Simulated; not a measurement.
# TlCuI3: what a guessed cell relaxes into

Where does this trial cell of TlCuI3 go when cell and atoms are let free?

Computed with an electronic-structure code (DFT PBE, scalar-relativistic, plane waves, PAW, unless a step's input says otherwise).

## (1) The starting structure

It takes space group P6_3/mmc (No. 194, hexagonal). Conventional cell: a = 7.845 Å, b = 7.845 Å, c = 6.590 Å, α = 90.00°, β = 90.00°, γ = 120.00°. Tl (site symmetry -6m2) has 12 I at 3.92 to 4.00 Å in its first shell of neighbours. Cu (site symmetry -3m) is surrounded by 6 I at 2.80 Å. Around I (site symmetry mm2) lie 2 Cu at 2.80 Å and 4 Tl at 3.92 to 4.00 Å.

Coordinates:

```
CELL_PARAMETERS angstrom
7.84476 0.00000 0.00000
-3.92238 6.79376 0.00000
0.00000 0.00000 6.58960
ATOMIC_POSITIONS crystal
Tl 0.33333 0.66667 0.75000
Tl 0.66667 0.33333 0.25000
Cu 0.00000 0.00000 0.00000
Cu 0.00000 0.00000 0.50000
I 0.83333 0.66667 0.75000
I 0.33333 0.16667 0.75000
I 0.83333 0.16667 0.75000
I 0.16667 0.33333 0.25000
I 0.66667 0.83333 0.25000
I 0.16667 0.83333 0.25000
```

A structure generator made this guess: perovskite family, AX3 layers stacked AB|A (P6_3/mmc, No. 194). Its size is a rough estimate.

## (2) The guess as it stands, on a coarse mesh

input.yaml

```yaml
crystal:
  lattice:
    - [7.84476, 0.0, 0.0]
    - [-3.92238, 6.79376145, 0.0]
    - [0.0, 0.0, 6.5895984]
  atoms:
    - { symbol: Tl, position: [0.33333333, 0.66666667, 0.75] }
    - { symbol: Tl, position: [0.66666667, 0.33333333, 0.25] }
    - { symbol: Cu, position: [0.0, 0.0, 0.0], spin: 1.0 }
    - { symbol: Cu, position: [0.0, 0.0, 0.5], spin: 1.0 }
    - { symbol: I, position: [0.83333333, 0.66666667, 0.75] }
    - { symbol: I, position: [0.33333333, 0.16666667, 0.75] }
    - { symbol: I, position: [0.83333333, 0.16666667, 0.75] }
    - { symbol: I, position: [0.16666667, 0.33333333, 0.25] }
    - { symbol: I, position: [0.66666667, 0.83333333, 0.25] }
    - { symbol: I, position: [0.16666667, 0.83333333, 0.25] }
basis:
  ecutwfc: 420
kpoints:
  mp_grid: { grid: [3, 3, 4] }
hamiltonian:
  xc: pbe
scf:
  occupations: { method: gaussian, width: 0.1 }
  lower_state_search: "off"
output:
  forces: true
  stress: true
  eigenvalues: true
  populations: true
magnetization:
  spin_polarized: true
```

Run with:

```sh
> dft run input.yaml --threads 1 --pin off --max-ram 2560MiB --backend cpu --events-out ev --progress --plain --runs-dir out
```

The program printed, cut to the lines that bear on the results:

```text
Warning: RAYON_NUM_THREADS=1 ignored (pool sized by the plan → 1); use --threads N
[...]
Pseudopotentials: kind: paw
Pseudopotential: Tl, paw, valence charge 13, recommended cutoff 420 eV (normal), Tl.paw
Pseudopotential: Cu, paw, valence charge 19, recommended cutoff 420 eV (normal), Cu.paw
Pseudopotential: I, paw, valence charge 17, recommended cutoff 420 eV (normal), I.paw
Functional definition: PBE
[...]
Crystal: 10 atoms, lattice volume = 351.195 Å³
Basis set: ecut = 420 eV, 6797 PW (Γ), exchange–correlation on 108×108×90 points (8 copies of the dense FFT grid, shifted against one another)
Bands: 101, of which v1, the nominal top of the filled ones, is band 83 counted from 1 (82 counted from 0)
Symmetry: 24 space group operations
Space group: P63/mmc (ITA 194), of the structure as read, at distance tolerance 7.1e-5 Å
Magnetic group: BNS 194.263 (UNI 1493), of the structure as read, at distance tolerance 7.1e-5 Å
k-points: 9 of 36
[...]
Starting moments: Σ|m| = 2 μB on 2 of 10 sites
[...]
SCF iter   1: F=—  HF=-81220.427312 eV  |F-HF|=—  |Δ(HF+E_count)|=         —  Δρ=4.59e-2 (↑4.59e-2 ↓2.19e-2)  dr2=1.34e1  dr2_m=6.40e-1  M=1.501 μB ∫|m|=1.596 μB  β_m=0.30  ethr=3.10e-3  ⟨swp⟩=7.7  Hψ=7530  notcnv=0  defer=22
[...]
spin=Collinear: Kerker preconditioning applied to the charge; magnetization (m = ρ↑ − ρ↓) channel mixes plain (no charge-response kernel on spin).
[...]
spin-set hold released at iteration 8 (site moments contracting): the magnetisation degrees of freedom join the quasi-Newton model from the next iteration; the mixer history was flushed
[...]
WARN: the starting moments were not kept: the SCF closed with an absolute magnetisation of 5.4e-5 μB, where they sum to 2 μB in size (2 sites). That is at most 0.1 of that sum. Measured as dr2_m measures the in/out step, that magnetisation stands 6.9e-10 eV from none, at or under the [...]
SCF converged after 17 iterations
Magnetization: -0.0001 μB (83.0000 up, 83.0000 down)
Absolute magnetization: 0.0001 μB (∫|ρ↑−ρ↓|, with the PAW one-centre terms)
Spin contamination: 0.0000 ħ² per cell (⟨S²⟩ above its minimum at these occupations)
[...]
Free energy (F): -81218.518003 eV
[...]
E sigma→0 (E₀):  -81218.499287 eV
Entropy (-TS):   -0.037433 eV (-3.743 meV/atom)
Fermi energy:    6.283631 eV
[...]
--- Forces (eV/Å), atoms counted from 1 ---
  atom   1  Tl    -0.00000000     0.00000000     0.00000000
  atom   2  Tl    -0.00000000    -0.00000000     0.00000000
  atom   3  Cu    -0.00000000     0.00000000    -0.00000000
  atom   4  Cu    -0.00000000     0.00000000     0.00000000
  atom   5  I     -0.00000000    -0.03439709     0.00000000
  atom   6  I      0.02978875     0.01719855     0.00000000
  atom   7  I     -0.02978875     0.01719855     0.00000000
  atom   8  I     -0.00000000     0.03439709     0.00000000
[...]
--- Stress (GPa, compression-positive) ---
       -0.645497       0.000000       0.000000
       -0.000000      -0.645497      -0.000000
        0.000000      -0.000000       0.471363
  P = ⅓ Tr σ = -0.2732 GPa (-2.732 kbar)
--- Band table (eV; the first three rows and the last of 18) ---
[...]
--- Löwdin populations: 10 sites ---
  site symbol       q [e]    m [muB]
     0     Tl     12.8066     0.0000
     1     Tl     12.8066     0.0000
     2     Cu     18.3676    -0.0000
     3     Cu     18.3676    -0.0000
     4      I     17.2019    -0.0000
     5      I     17.2019    -0.0000
     6      I     17.2019    -0.0000
     7      I     17.2019    -0.0000
     8      I     17.2019    -0.0000
     9      I     17.2019    -0.0000
  spilling = 0.002650 (of n_electrons = 166.000000)
```

Wall time 2.4 min (1 thread of Intel Xeon at 2.50GHz (Skylake/Cascade Lake), shared host); peak memory 1 GiB.

Site by site:

| atom | Löwdin electrons |
| --- | --- |
| Tl1 | 12.81 |
| Tl2 | 12.81 |
| Cu3 | 18.37 |
| Cu4 | 18.37 |
| I5 | 17.20 |
| I6 | 17.20 |
| I7 | 17.20 |
| I8 | 17.20 |
| I9 | 17.20 |
| I10 | 17.20 |

The Löwdin counts miss 0.44 of the 166 electrons, which the atomic orbitals do not span, so they are no charges.

Read-out: pressure -0.3 GPa, largest force 0.03 eV/Å, gap on this mesh none (metal). The coarse relaxation is skipped.

## (3) Full relaxation

Edit input.yaml of step 2 so:

```diff
@@ -8,4 +8,4 @@
     - { symbol: Tl, position: [0.66666667, 0.33333333, 0.25] }
-    - { symbol: Cu, position: [0.0, 0.0, 0.0], spin: 1.0 }
-    - { symbol: Cu, position: [0.0, 0.0, 0.5], spin: 1.0 }
+    - { symbol: Cu, position: [0.0, 0.0, 0.0] }
+    - { symbol: Cu, position: [0.0, 0.0, 0.5] }
     - { symbol: I, position: [0.83333333, 0.66666667, 0.75] }
@@ -19,3 +19,3 @@
 kpoints:
-  mp_grid: { grid: [3, 3, 4] }
+  mp_grid: { grid: [6, 6, 6] }
 hamiltonian:
@@ -24,3 +24,2 @@
   occupations: { method: gaussian, width: 0.1 }
-  lower_state_search: "off"
 output:
@@ -29,4 +28,10 @@
   eigenvalues: true
-  populations: true
-magnetization:
-  spin_polarized: true
+  write_density: true
+  write_potential: true
+  elf: true
+  volumetric_format: npy
+relax:
+  adjacent_minimum: "off"
+  f_tol: 0.01
+  max_steps: 80
+  cell: { stress_tol: 0.05 }
```

Run with:

```sh
> dft run input.yaml --threads 1 --pin off --max-ram 2560MiB --backend cpu --events-out ev --progress --plain --runs-dir out
```

The program printed:

```text
Warning: RAYON_NUM_THREADS=1 ignored (pool sized by the plan → 1); use --threads N
Engine: dft, x86_64-unknown-linux-gnu
Pseudopotentials: kind: paw
Pseudopotential: Tl, paw, valence charge 13, recommended cutoff 420 eV (normal), Tl.paw
Pseudopotential: Cu, paw, valence charge 19, recommended cutoff 420 eV (normal), Cu.paw
Pseudopotential: I, paw, valence charge 17, recommended cutoff 420 eV (normal), I.paw
Functional definition: PBE
  parameter kappa = 0.804
  parameter beta = 0.06672455060314922
  exchange = pbe_x(kappa = kappa, mu = beta*pi^2/3)
  correlation = pbe_c(beta = beta)
Crystal: 10 atoms, lattice volume = 351.195 Å³
Basis set: ecut = 420 eV, 6797 PW (Γ), exchange–correlation on 108×108×90 points (8 copies of the dense FFT grid, shifted against one another)
Bands: 100, of which v1, the nominal top of the filled ones, is band 83 counted from 1 (82 counted from 0)
Symmetry: 24 space group operations
Space group: P63/mmc (ITA 194), of the structure as read, at distance tolerance 7.1e-5 Å
k-points: 28 of 216
Non-local potential: Tl, projectors of the file, l = 0: 2, l = 1: 2, l = 2: 2, l = 3: 1
Non-local potential: Cu, projectors of the file, l = 0: 3, l = 1: 2, l = 2: 3, l = 3: 1
Non-local potential: I, projectors of the file, l = 0: 2, l = 1: 2, l = 2: 2, l = 3: 2
PAW form: soft (Blöchl's): semilocal exchange-correlation on the pseudo side does not see the compensation charge
PAW one-centre angular grid: Tl, 590 points (default); XC on 64 Gauss nodes
PAW one-centre angular grid: Cu, 590 points (default); XC on 64 Gauss nodes
PAW one-centre angular grid: I, 590 points (default); XC on 64 Gauss nodes
Initial density: superposition of atomic densities (neutral atoms: chi_scale 0, normalization atom), corrected by the library's trained network
Initial wavefunctions: pseudopotential atomic-orbital guess
Functional: x = pbe(κ = 0.804, μ = 0.2195149727645171), c = pbe(β = 0.06672455060314922)
SCF iter   1: F=—  HF=-81218.462052 eV  |F-HF|=—  |Δ(HF+E_count)|=         —  Δρ=2.40e-3  dr2=1.98e-2  ethr=1.77e-3  ⟨swp⟩=7.1  Hψ=11000  notcnv=0  defer=160
preconditioner: auto → LDOS  [metal: Δε(μ)=0.027 eV  Ē_g=10.215 eV  σ=0.100 eV  W_gap=0.15  n_scr=70 (ndim 8)  ℏωp=18.8 eV  f_vac=0.053  D(μ)=7.65/eV (n_scr^D=46)  β→1.0]
SCF iter   2: F=—  HF=-81218.458928 eV  |F-HF|=—  |Δ(HF+E_count)|=   3.12e-3  Δρ=1.03e-3  dr2=5.47e-3  ethr=1.19e-5  ⟨swp⟩=2.1  Hψ=4524  notcnv=0  defer=204
SCF iter   3: F=—  HF=-81218.457922 eV  |F-HF|=—  |Δ(HF+E_count)|=   1.01e-3  Δρ=6.12e-4  dr2=1.04e-3  ethr=3.30e-6  ⟨swp⟩=2.1  Hψ=3841  notcnv=0  defer=204
SCF iter   4: F=—  HF=-81218.457857 eV  |F-HF|=—  |Δ(HF+E_count)|=   6.45e-5  Δρ=1.52e-4  dr2=1.53e-4  ethr=6.29e-7  ⟨swp⟩=2.0  Hψ=4848  notcnv=0  defer=204
SCF iter   5: F=—  HF=-81218.457849 eV  |F-HF|=—  |Δ(HF+E_count)|=   8.23e-6  Δρ=2.84e-4  dr2=2.05e-4  ethr=9.19e-8  ⟨swp⟩=2.0  Hψ=4905  notcnv=0  defer=204
SCF iter   6: F=—  HF=-81218.457829 eV  |F-HF|=—  |Δ(HF+E_count)|=   2.03e-5  Δρ=2.02e-4  dr2=1.14e-4  ethr=9.19e-8  ⟨swp⟩=1.0  Hψ=2573  notcnv=0  defer=204
SCF iter   7: F=—  HF=-81218.457817 eV  |F-HF|=—  |Δ(HF+E_count)|=   1.20e-5  Δρ=7.46e-5  dr2=1.61e-5  ethr=6.86e-8  ⟨swp⟩=2.0  Hψ=2757  notcnv=0  defer=204
SCF iter   8: F=—  HF=-81218.457891 eV  |F-HF|=—  |Δ(HF+E_count)|=   7.48e-5  Δρ=8.02e-6  dr2=2.27e-7  ethr=9.69e-9  ⟨swp⟩=2.0  Hψ=3226  notcnv=0  defer=204
SCF iter   9: F=-81218.457892 eV  HF=-81218.457892 eV  |F-HF|=1.31e-10  |Δ(HF+E_count)|=   1.76e-7  Δρ=2.16e-6  dr2=2.61e-8  ethr=6.02e-11  ⟨swp⟩=18.4  Hψ=22472  notcnv=0
SCF 1 converged in 9 iterations: F = -81218.457892 eV  dr2 = 2.61e-8
relax step   1: F+E_penalty+E_count = -81218.45789163 eV  Δ(F+E_penalty+E_count) = +0.000e0 eV  max|allowed force component| = 1.448e-2 eV/Å  Δτ_max = 0.0000 Å  P = -0.209 GPa  Ω = 351.195 Å³  (9 SCF iters, dr2 threshold 1.00e-7 eV, accepted)
[... 14 lines left out ...]
relax step   2: F+E_penalty+E_count = -81218.48674439 eV  Δ(F+E_penalty+E_count) = -2.885e-2 eV  max|allowed force component| = 5.328e-2 eV/Å  Δτ_max = 0.0154 Å  P = -0.127 GPa  Ω = 347.441 Å³  energy of the carried Pulay correction = +6.560e-4 eV  (7 SCF iters, dr2 threshold 7.36e-7 eV, accepted)
[... 13 lines left out ...]
relax step   3: F+E_penalty+E_count = -81218.50279858 eV  Δ(F+E_penalty+E_count) = -1.605e-2 eV  max|allowed force component| = 7.225e-3 eV/Å  Δτ_max = 0.0153 Å  P = -0.000 GPa  Ω = 348.389 Å³  energy of the carried Pulay correction = +4.897e-4 eV  (8 SCF iters, dr2 threshold 2.59e-7 eV, accepted)
[... 11 lines left out ...]
relax step   4: F+E_penalty+E_count = -81218.50315336 eV  Δ(F+E_penalty+E_count) = -3.548e-4 eV  max|allowed force component| = 1.475e-3 eV/Å  Δτ_max = 0.0006 Å  P = -0.015 GPa  Ω = 348.604 Å³  energy of the carried Pulay correction = +4.520e-4 eV  (7 SCF iters, dr2 threshold 1.32e-8 eV, accepted)
[... 14 lines left out ...]
relax step   5: F+E_penalty+E_count = -81218.50246737 eV  Δ(F+E_penalty+E_count) = +6.860e-4 eV  max|allowed force component| = 1.465e-3 eV/Å  Δτ_max = 0.0000 Å  P = -0.015 GPa  Ω = 348.604 Å³  stress off target by 1.64e-2 GPa  SCF on the basis re-selected at this cell (its energy is not comparable with the rows above)  (9 SCF iters)
basis re-selected at this cell: Δ(F+E_penalty+E_count) = +6.860e-4 eV, ΔP = -0.001 GPa vs the last step (what re-selecting the basis moved, of the pressure what is left beyond the Pulay correction that the steps carried, after the strain that the cell walked since its last selection, with what the two solves' SCF thresholds leave and, on support functions, any second-order correction that the steps lacked; it is no measure of the basis error at this ecutwfc). The dense FFT grid was sized anew with the basis: this SCF ran on 54×54×48 points, the steps before it on 54×54×45, so part of this shift can come from that change (see relax.cell in the input reference). This SCF's stress stands 1.64e-2 GPa from its target on what of the cell is left free (relax.cell.stress_tol is 5.00e-2 GPa) and its largest allowed force component is 1.46e-3 eV/Å (relax.f_tol is 1.00e-2 eV/Å): within both
SCF converged after 9 iterations
Free energy (F): -81218.502467 eV
Harris-Foulkes:  -81218.502467 eV  (|F-HF|=5.82e-11)
Internal energy: -81218.469607 eV  (E = F + TS)
E sigma→0 (E₀):  -81218.486037 eV
Entropy (-TS):   -0.032860 eV (-3.286 meV/atom)
Fermi energy:    6.452653 eV
--- Per-component energies (eV) ---
  E_band       = -3366.188560
  E_kinetic    = 2389.633988
  E_local      = -28150.550174  (includes V_loc(G=0)·N_el)
  E_nonlocal   = 887.319353
  E_hartree    = 13375.494690
  E_xc         = -1403.067742
  E_vxc        = -1278.053689  (∫ρ·V_xc dr)
  E_paw        = -52560.216875  (= ΣΔE_a)
  E_vpaw       = -3965.528270  (= ΣTr[D̂ρ^β])
  E_aug_tail   = 0.000585  (compensation charges beyond the density's cutoff)
  E_ewald      = -15757.083431
  E_smearing   = -0.032860  (= −TS)
  E_closure    = 0.000000  (closes the sum)
  Σ components = -81218.502467   (vs F -81218.502467, Δ=0.00e0)
--- Forces (eV/Å), atoms counted from 1 ---
  atom   1  Tl    -0.00000000     0.00000000    -0.00000000
  atom   2  Tl    -0.00000000    -0.00000000     0.00000000
  atom   3  Cu    -0.00000000    -0.00000000     0.00000000
  atom   4  Cu     0.00000000     0.00000000     0.00000000
  atom   5  I     -0.00000000     0.00146462     0.00000000
  atom   6  I     -0.00126840    -0.00073231    -0.00000000
  atom   7  I      0.00126840    -0.00073231    -0.00000000
  atom   8  I      0.00000000    -0.00146462    -0.00000000
  atom   9  I      0.00126840     0.00073231     0.00000000
  atom  10  I     -0.00126840     0.00073231     0.00000000
  max |Σ_I F_I| component: 8.24e-18 eV/Å
--- Stress (GPa, compression-positive) ---
       -0.016423       0.000000       0.000000
        0.000000      -0.016423      -0.000000
        0.000000      -0.000000      -0.012776
  P = ⅓ Tr σ = -0.0152 GPa (-0.152 kbar)
--- Band table (eV; the first three rows and the last of 28) ---
  k-point 0: bands = ["-105.3657", "-105.3656", "-62.8168", "-62.8156", "-62.7304", "-62.7304", "-62.7303", "-62.7303", "-38.0244", "-38.0239", "-38.0221", "-38.0221", "-38.0219", "-38.0219", "-38.0032", "-38.0024", "-38.0022", "-38.0022", "-38.0020", "-38.0020", "-37.9766", "-37.9766", "-37.9766", "-37.9766", "-37.9743", "-37.9742", "-37.8925", "-37.8925", "-37.8925", "-37.8920", "-37.8920", "-37.8915", "-37.8913", "-37.8912", "-37.8909", "-37.8909", "-37.8909", "-37.8909", "-6.3181", "-5.6959", "-5.4623", "-5.4623", "-5.2206", "-5.2206", "-4.4828", "-4.4777", "-4.4777", "-4.4732", "-4.4732", "-4.4545", "-4.4353", "-4.4353", "-4.4233", "-4.4233", "1.0228", "1.4310", "2.0034", "2.1047", "2.6925", "2.9226", "2.9226", "3.6419", "3.6419", "3.7830", "3.7830", "3.8675", "3.8675", "4.0406", "4.0406", "4.3256", "4.5392", "4.5392", "4.7832", "4.8348", "4.8348", "5.3040", "5.4484", "5.7236", "5.7236", "6.1432", "6.1432", "6.1989", "6.9052", "6.9052", "7.7105", "9.5454", "9.8454", "10.7066", "10.7066", "10.8038", "10.8038", "11.4333", "11.6888", "12.3953", "12.3953", "12.7003", "12.7003", "12.7195", "12.7195", "12.9727"]
[... 3 lines left out ...]
--- Relaxed structure (4 steps of the walk, 4 accepted, 1 SCFs on fresh bases) ---
  F+E_penalty+E_count = -81218.50246737 eV   max|allowed force component| = 1.465e-3 eV/Å   (the final SCF, on the basis selected at the relaxed cell)
  cell:  # Å, volume = 348.6042 Å³
    - [7.683196581894355, 4.5683836198516673e-33, -1.579304493581533e-33]
    - [-3.8415982909471773, 6.653843422190278, 3.277816853481802e-33]
    - [-1.3266157742757496e-33, 2.413391408569443e-33, 6.818960124169872]
  atoms:
    - { symbol: Tl, position: [0.33333333333333326, 0.6666666666666665, 0.7500000000000001] }
    - { symbol: Tl, position: [0.6666666666666665, 0.33333333333333326, 0.25] }
    - { symbol: Cu, position: [9.838284520824056e-20, -2.712994424741909e-20, -4.636507688359277e-69] }
    - { symbol: Cu, position: [9.83828452082405e-20, -2.712994424741911e-20, 0.5] }
    - { symbol: I, position: [0.8333709012495372, 0.6667418024990742, 0.7500000000000001] }
    - { symbol: I, position: [0.33325819750092556, 0.16662909875046278, 0.7500000000000001] }
    - { symbol: I, position: [0.8333709012495373, 0.16662909875046278, 0.7500000000000001] }
    - { symbol: I, position: [0.16662909875046278, 0.33325819750092556, 0.25] }
    - { symbol: I, position: [0.6667418024990743, 0.8333709012495372, 0.25] }
    - { symbol: I, position: [0.16662909875046272, 0.8333709012495372, 0.25] }
```

Wall time 12 min (1 thread of Intel Xeon at 2.50GHz (Skylake/Cascade Lake), shared host); peak memory 1.1 GiB.

Step by step:

```csv
step,E - E(step 1) (eV/cell),largest force component (eV/Å),pressure (GPa),volume (Å³)
1,0.0000,0.0145,-0.21,351.20
2,-0.0289,0.0533,-0.13,347.44
3,-0.0449,0.0072,0.00,348.39
4,-0.0453,0.0015,-0.01,348.60
5,-0.0446,0.0015,-0.02,348.60
```

Step 1 is the start. Step 5 repeats the geometry before it on a plane-wave basis chosen anew for that cell, so its energy need not be comparable with the rows above.

|  | before | after | change |
| --- | --- | --- | --- |
| a (Å) | 7.845 | 7.683 | -2.1 % |
| b (Å) | 7.845 | 7.683 | -2.1 % |
| c (Å) | 6.590 | 6.819 | +3.5 % |
| volume (Å³/atom) | 35.12 | 34.86 | -0.7 % |
| shortest distance (Å) | 2.800 | 2.797 | -0.1 % |
| space group (0.01 Å) | P6_3/mmc | P6_3/mmc | same |

Forces and stress were held to the start's 24 operations: a distortion of lower symmetry was not tested.

Density in a lattice plane of the grid's cell (edges 7.68 and 7.68 Å, at 0.250 of the third edge), which holds Tl and I.

Ten even steps from '0' (0.04 e/Å³) to '9' (17.52 e/Å³):
```
000000000000000000000000
000034200000000134200000
001597200000001597200000
002783000000002783000000
001210000000001210000000
000000000000000000000000
000000000000000000000000
000000000000000000000000
000000000000000000000000
000000000000000000000000
000000000000000000000000
000134200000000122100000
001597200000001243100000
002784000000001332000000
001210000000001110000000
000000000000000000000000
000000000000000000000000
000000000000000000000000
000000000000000000000000
000000000000000000000000
```
Columns run along the first of these edges and rows up along the second, over one cell in 24 and 20 even steps from the bottom left corner. Atoms in the plane (fractional): Tl at (0.67, 0.33), I at (0.17, 0.33), I at (0.67, 0.83), I at (0.17, 0.83).

ELF in the same plane.

Values, 12 rows by 12 columns:
```
0.22 0.60 0.46 0.52 0.73 0.31 0.31 0.73 0.50 0.47 0.60 0.23
0.61 0.46 0.42 0.50 0.70 0.10 0.67 0.50 0.51 0.47 0.58 0.12
0.69 0.52 0.50 0.66 0.23 0.24 0.66 0.51 0.50 0.69 0.25 0.24
0.80 0.73 0.70 0.23 0.04 0.23 0.69 0.73 0.81 0.40 0.04 0.40
0.46 0.31 0.10 0.24 0.23 0.09 0.29 0.45 0.13 0.09 0.08 0.12
0.05 0.31 0.67 0.66 0.69 0.29 0.05 0.10 0.31 0.39 0.31 0.08
0.46 0.73 0.50 0.51 0.73 0.45 0.10 0.39 0.28 0.30 0.39 0.09
0.81 0.50 0.51 0.50 0.81 0.13 0.31 0.28 0.24 0.29 0.31 0.13
0.69 0.47 0.47 0.69 0.40 0.09 0.39 0.30 0.29 0.39 0.09 0.40
0.60 0.60 0.58 0.25 0.04 0.08 0.31 0.39 0.31 0.09 0.04 0.23
0.22 0.23 0.12 0.24 0.40 0.12 0.08 0.09 0.13 0.40 0.23 0.11
0.10 0.22 0.61 0.69 0.80 0.46 0.05 0.46 0.81 0.69 0.60 0.22
```
Columns run along the first of these edges and rows up along the second, over one cell in 12 and 12 even steps from the bottom left corner. Atoms in the plane (fractional): Tl at (0.67, 0.33), I at (0.17, 0.33), I at (0.67, 0.83), I at (0.17, 0.83).

Both are smooth fields of the valence electrons: close to the nuclei they are not physical.


## (4) Results

| quantity | value |
| --- | --- |
| symmetry at the end (tolerance 0.05 Å) | space group P6_3/mmc (No. 194) |
| conventional cell | a = 7.683 Å, b = 7.683 Å, c = 6.819 Å, α = 90.00°, β = 90.00°, γ = 120.00° |
| volume | 34.86 Å³/atom |
| energy over the elements | -0.24 eV/atom |
| gap on the mesh | none (metal) |

**Reading.** The space group P6_3/mmc (No. 194) is kept, and the volume per atom shrinks by 0.7 % from the first guess. It lies below the elements, which doesn't yet make it stable: competing phases were not computed in this session. No finished test with a distortion of lower symmetry is shown, so the end may be a saddle point. Spin-orbit coupling is left out for I, Tl. Other magnetic orders were not searched.
